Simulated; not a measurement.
# Heated and quenched cell C64, uniform strain +7.0 %

Wanted: trajectory, final structure and frontier levels (PBEsol).

Method: density functional theory, PAW datasets, plane waves.

**1. The starting cell**

64 atoms (64 C); a = 7.605 Å, b = 7.605 Å, c = 7.605 Å, α = 90.00°, β = 90.00°, γ = 90.00°. All atoms were shaken off their sites by about 0.15 Å along each axis.

The runs, in order: (2) PBEsol dynamics at the Γ point alone, on 1 × NVIDIA GB300 with 8 threads of Arm Neoverse-V2; (3) PBEsol relaxation at the Γ point alone, on 1 × NVIDIA GB300 with 8 threads of Arm Neoverse-V2.

**2. Molecular dynamics with a thermostat**

Input file in.yaml:

```yaml
accuracy: low
crystal:
  lattice:
    - [7.605138, 0.000000, 0.000000]
    - [0.000000, 7.605138, 0.000000]
    - [0.000000, 0.000000, 7.605138]
  atoms:
    - { symbol: C, position: [0.997767, 0.998726, 0.977179] }
    - { symbol: C, position: [0.998051, 0.983890, 0.512210] }
    - { symbol: C, position: [0.973064, 0.517193, 0.005438] }
    - { symbol: C, position: [0.973414, 0.504303, 0.479058] }
    - { symbol: C, position: [0.559227, 0.985304, 0.977105] }
    - { symbol: C, position: [0.513976, 0.007544, 0.501687] }
    - { symbol: C, position: [0.513940, 0.498666, 0.990532] }
    - { symbol: C, position: [0.516726, 0.483390, 0.476039] }
    - { symbol: C, position: [0.119829, 0.089905, 0.104712] }
    - { symbol: C, position: [0.119834, 0.112503, 0.627473] }
    - { symbol: C, position: [0.125803, 0.608804, 0.101839] }
    - { symbol: C, position: [0.144031, 0.632913, 0.596294] }
    - { symbol: C, position: [0.654861, 0.124746, 0.132149] }
    - { symbol: C, position: [0.651941, 0.107385, 0.608811] }
    - { symbol: C, position: [0.634033, 0.607590, 0.147966] }
    - { symbol: C, position: [0.615000, 0.648033, 0.616153] }
    - { symbol: C, position: [0.256532, 0.211170, 0.959156] }
    - { symbol: C, position: [0.245908, 0.263678, 0.565030] }
    - { symbol: C, position: [0.294569, 0.758317, 0.990493] }
    - { symbol: C, position: [0.256033, 0.774521, 0.510731] }
    - { symbol: C, position: [0.724230, 0.261059, 0.010151] }
    - { symbol: C, position: [0.736244, 0.252076, 0.492702] }
    - { symbol: C, position: [0.741203, 0.716596, 0.999343] }
    - { symbol: C, position: [0.742595, 0.739492, 0.509367] }
    - { symbol: C, position: [0.377384, 0.367366, 0.121881] }
    - { symbol: C, position: [0.402061, 0.361209, 0.595826] }
    - { symbol: C, position: [0.387116, 0.887862, 0.105773] }
    - { symbol: C, position: [0.372836, 0.900552, 0.614054] }
    - { symbol: C, position: [0.877369, 0.388607, 0.125500] }
    - { symbol: C, position: [0.845252, 0.361534, 0.625201] }
    - { symbol: C, position: [0.889491, 0.840622, 0.106397] }
    - { symbol: C, position: [0.875856, 0.865519, 0.653530] }
    - { symbol: C, position: [0.225814, 0.013275, 0.275305] }
    - { symbol: C, position: [0.243363, 0.008986, 0.749060] }
    - { symbol: C, position: [0.233212, 0.461663, 0.256918] }
    - { symbol: C, position: [0.227096, 0.499144, 0.746910] }
    - { symbol: C, position: [0.752124, 0.006870, 0.287845] }
    - { symbol: C, position: [0.736152, 0.004956, 0.743716] }
    - { symbol: C, position: [0.788087, 0.531050, 0.245614] }
    - { symbol: C, position: [0.749608, 0.466090, 0.767900] }
    - { symbol: C, position: [0.383433, 0.128642, 0.383997] }
    - { symbol: C, position: [0.357205, 0.130089, 0.871818] }
    - { symbol: C, position: [0.340880, 0.632515, 0.367652] }
    - { symbol: C, position: [0.359953, 0.632156, 0.866491] }
    - { symbol: C, position: [0.885734, 0.147232, 0.357614] }
    - { symbol: C, position: [0.871594, 0.169238, 0.890816] }
    - { symbol: C, position: [0.887251, 0.602483, 0.374080] }
    - { symbol: C, position: [0.860303, 0.634811, 0.872693] }
    - { symbol: C, position: [0.983780, 0.264197, 0.262193] }
    - { symbol: C, position: [0.015920, 0.258880, 0.755625] }
    - { symbol: C, position: [0.984588, 0.781377, 0.252967] }
    - { symbol: C, position: [0.994495, 0.730757, 0.761114] }
    - { symbol: C, position: [0.529296, 0.265395, 0.245719] }
    - { symbol: C, position: [0.525718, 0.255468, 0.765519] }
    - { symbol: C, position: [0.472576, 0.737688, 0.249359] }
    - { symbol: C, position: [0.554229, 0.738148, 0.707147] }
    - { symbol: C, position: [0.135692, 0.389353, 0.408079] }
    - { symbol: C, position: [0.131319, 0.383212, 0.856859] }
    - { symbol: C, position: [0.172946, 0.878661, 0.368908] }
    - { symbol: C, position: [0.103098, 0.887473, 0.878393] }
    - { symbol: C, position: [0.602181, 0.413459, 0.356711] }
    - { symbol: C, position: [0.626919, 0.356167, 0.844019] }
    - { symbol: C, position: [0.643368, 0.865408, 0.385938] }
    - { symbol: C, position: [0.641162, 0.864271, 0.819368] }
kpoints:
  mp_grid: { grid: [1, 1, 1] }
hamiltonian:
  xc: pbesol
scf:
  occupations: { method: fermi_dirac, width: 0.1 }
md:
  ensemble: nvt_langevin
  timestep: 2.5
  n_steps: 500
  temperature: 6500
  temperature_schedule: [{ n_steps: 240, end_temperature: 6500 }, { n_steps: 260, end_temperature: 300 }]
  friction: 0.02
  initial_velocities: maxwell_boltzmann
  seed: 1
```

From the report of the run (the log itself wasn't saved):

| item | value |
| --- | --- |
| plane waves | 8601 |
| k points | 1 |
| bands | 192 |
| electrons | 256 |
| SCF iterations of the last step | 7 |
| free energy (eV) | -15727.7873 |
| E at zero smearing (eV) | -15727.6647 |
| Fermi energy (eV) | 10.659 |
| largest force (eV/Å) | 5.933 on atom 2 |

Run time: 2.4 min. Hardware: 1 × NVIDIA GB300 with 8 threads of Arm Neoverse-V2, shared host; peak host memory 1.7 GiB.

Temperature and potential energy along the run:

| step | time (fs) | T (K) | potential energy change (meV/atom) |
| --- | --- | --- | --- |
| 0 | 0 | 6398 | 0 |
| 25 | 62 | 6217 | 173 |
| 50 | 125 | 5294 | 316 |
| 75 | 188 | 6233 | 461 |
| 100 | 250 | 5486 | 498 |
| 125 | 312 | 5516 | 582 |
| 150 | 375 | 5982 | 634 |
| 175 | 438 | 6026 | 501 |
| 200 | 500 | 5815 | 728 |
| 225 | 562 | 6889 | 711 |
| 250 | 625 | 6825 | 543 |
| 275 | 688 | 5280 | 477 |
| 300 | 750 | 5837 | 671 |
| 325 | 812 | 5812 | 452 |
| 350 | 875 | 4265 | 429 |
| 375 | 938 | 3684 | 242 |
| 400 | 1000 | 3186 | 19 |
| 425 | 1062 | 2783 | -147 |
| 450 | 1125 | 1954 | -282 |
| 475 | 1188 | 1496 | -357 |
| 500 | 1250 | 838 | -433 |

Positions (Å) and forces (eV/Å) at step 319, loosely converged:

```xyz
64
Lattice="7.61 0.00 0.00 0.00 7.61 0.00 0.00 0.00 7.61" Properties=species:S:1:pos:R:3:forces:R:3 pbc="T T T"
C    10.64    6.71    8.70   -3.18   -6.17   -2.25
C     7.89    8.11    3.22    1.12   -1.77   -0.38
C     7.32    5.51    0.59   -1.74    2.48    2.17
C     9.08    3.35    5.76    1.45    0.92   -1.24
C     5.25    7.83    5.54    1.40    3.54    6.31
C     3.84    1.14    0.07    2.42   -1.87   -2.27
C     4.59    2.72    9.44   -2.71    0.17    0.25
C     3.35    3.85    3.60   -2.34   -1.62    4.11
C     1.34   -0.15   -2.17   -0.86   -3.26    0.81
C    -0.82    0.62    6.96   -0.15    0.37   -1.87
C     0.00    3.98    2.75    5.65   -6.40   -1.00
C     0.36    5.65    4.00    1.63   -2.65    3.23
C     5.77    2.32    1.05   -0.65    0.45    1.88
C     5.99    1.10    3.38    1.19   -0.50    3.67
C     5.83    2.39    4.34   -1.80    2.04   -2.36
C     4.89    6.93    4.71   -0.21   -4.71   -3.50
C     0.91    2.74   10.09    0.17   -0.35    0.33
C     1.11    1.58    3.51    0.94    3.25   -2.55
C     2.24    5.97    7.73   -2.00    6.08    1.77
C     1.43    5.97    4.94   -0.63    3.92   -1.65
C     5.26    1.89   -0.39   -1.87   -2.63    3.00
C     2.54    2.15    5.36   -0.35   -0.63    6.22
C     5.85    6.38    8.46    7.05   -4.04    6.95
C     5.41    4.67    3.31   -1.89    2.07   -1.09
C     3.49    3.75   -0.19    0.92    2.27   -0.62
C     3.63    4.43    5.26   -4.50    3.40   -6.30
C     3.28    5.82    2.16    1.32   -2.67    3.14
C     0.02    7.11    6.09    0.52   -1.53    3.71
C     6.92    4.68    3.79   -1.37   -1.60    2.18
C     7.07    3.25    4.04   -1.23   -1.94    5.11
C     6.37    9.15    2.17    5.13   -2.96   -8.13
C     7.40    6.76    3.85    2.67    7.51   -2.72
C     3.52    3.18    1.00   -2.22   -3.68    4.34
C     3.62    1.54    4.52   -4.69    0.66    1.98
C     4.21    8.02    2.52    1.60    0.46   -0.49
C     0.63    6.63    7.50    2.18   -6.12    1.07
C     8.48   -0.05    0.97   -0.75    1.63   -3.51
C     6.19   -0.55    3.49   -9.38    6.20   -2.33
C     6.35    3.61    0.94   -4.62   -2.12   -7.63
C     4.45    5.61    5.09    5.22   -1.45    3.46
C     1.74    2.57    0.96    0.28   -0.86    4.42
C     5.12    0.23    7.06   -3.60    6.03   -6.70
C    -0.14    8.02    1.67   -4.14    5.10    8.07
C     2.39    4.69    7.43   -3.28   -3.69   -2.46
C     2.36    2.25    4.01    2.47   -0.49   -4.31
C     6.28    3.83    6.94   -1.35    2.52   -0.72
C     4.64    5.86    2.60    0.31   -8.55    0.32
C     5.50    6.59    7.27   -3.93   -6.07   -4.20
C     7.40    4.16    1.40    2.13    6.55   -2.18
C     0.07    1.28    6.22    0.75    6.10   -1.17
C     5.41    6.91    2.16   -0.84    1.17    2.15
C     5.24    5.42    6.34    1.96    0.84    0.89
C     2.45    5.03    3.00    2.83   -2.08   -1.80
C     4.20    3.68    6.28   -1.82   -0.01   -1.40
C     4.78    3.15    3.21   -1.22    5.89    1.40
C     2.14    5.09    5.59    4.22  -10.05    3.47
C     0.39    2.50    5.27   -5.10    5.28   -1.01
C    -0.03    3.44    6.70    6.01   -0.28    0.10
C     1.20   11.23    0.13   -2.30    0.21   -3.82
C     1.63    8.70    8.39    3.70    1.67    0.21
C     1.45    1.03   -1.46    6.50   -1.61   -2.27
C     5.31    2.85    5.93    2.43   -2.55    3.92
C     3.93    7.85    4.32   -1.28    2.42   -5.41
C     3.32    7.97    8.95    1.85    5.69   -1.32
```

Median shift from start to end (nearest image): C 2.33 Å.

Pair distribution of the last frame, all pairs:

```json
{"r (Å)": "1.05", "g(r)": "0.00"}
{"r (Å)": "1.25", "g(r)": "0.11"}
{"r (Å)": "1.45", "g(r)": "2.68"}
{"r (Å)": "1.65", "g(r)": "0.82"}
{"r (Å)": "1.85", "g(r)": "0.00"}
{"r (Å)": "2.05", "g(r)": "0.12"}
{"r (Å)": "2.25", "g(r)": "0.78"}
{"r (Å)": "2.45", "g(r)": "1.65"}
{"r (Å)": "2.65", "g(r)": "1.53"}
{"r (Å)": "2.85", "g(r)": "1.09"}
{"r (Å)": "3.05", "g(r)": "1.01"}
{"r (Å)": "3.25", "g(r)": "0.73"}
{"r (Å)": "3.45", "g(r)": "0.98"}
{"r (Å)": "3.75", "g(r)": "1.17"}
{"r (Å)": "3.95", "g(r)": "1.19"}
{"r (Å)": "4.15", "g(r)": "0.97"}
{"r (Å)": "4.35", "g(r)": "0.84"}
{"r (Å)": "4.55", "g(r)": "0.88"}
{"r (Å)": "4.75", "g(r)": "0.99"}
{"r (Å)": "4.95", "g(r)": "1.03"}
{"r (Å)": "5.15", "g(r)": "1.01"}
{"r (Å)": "5.35", "g(r)": "0.87"}
{"r (Å)": "5.55", "g(r)": "0.97"}
{"r (Å)": "5.75", "g(r)": "0.89"}
{"r (Å)": "5.95", "g(r)": "1.05"}
```

(Part 1 of 2 ends here.)
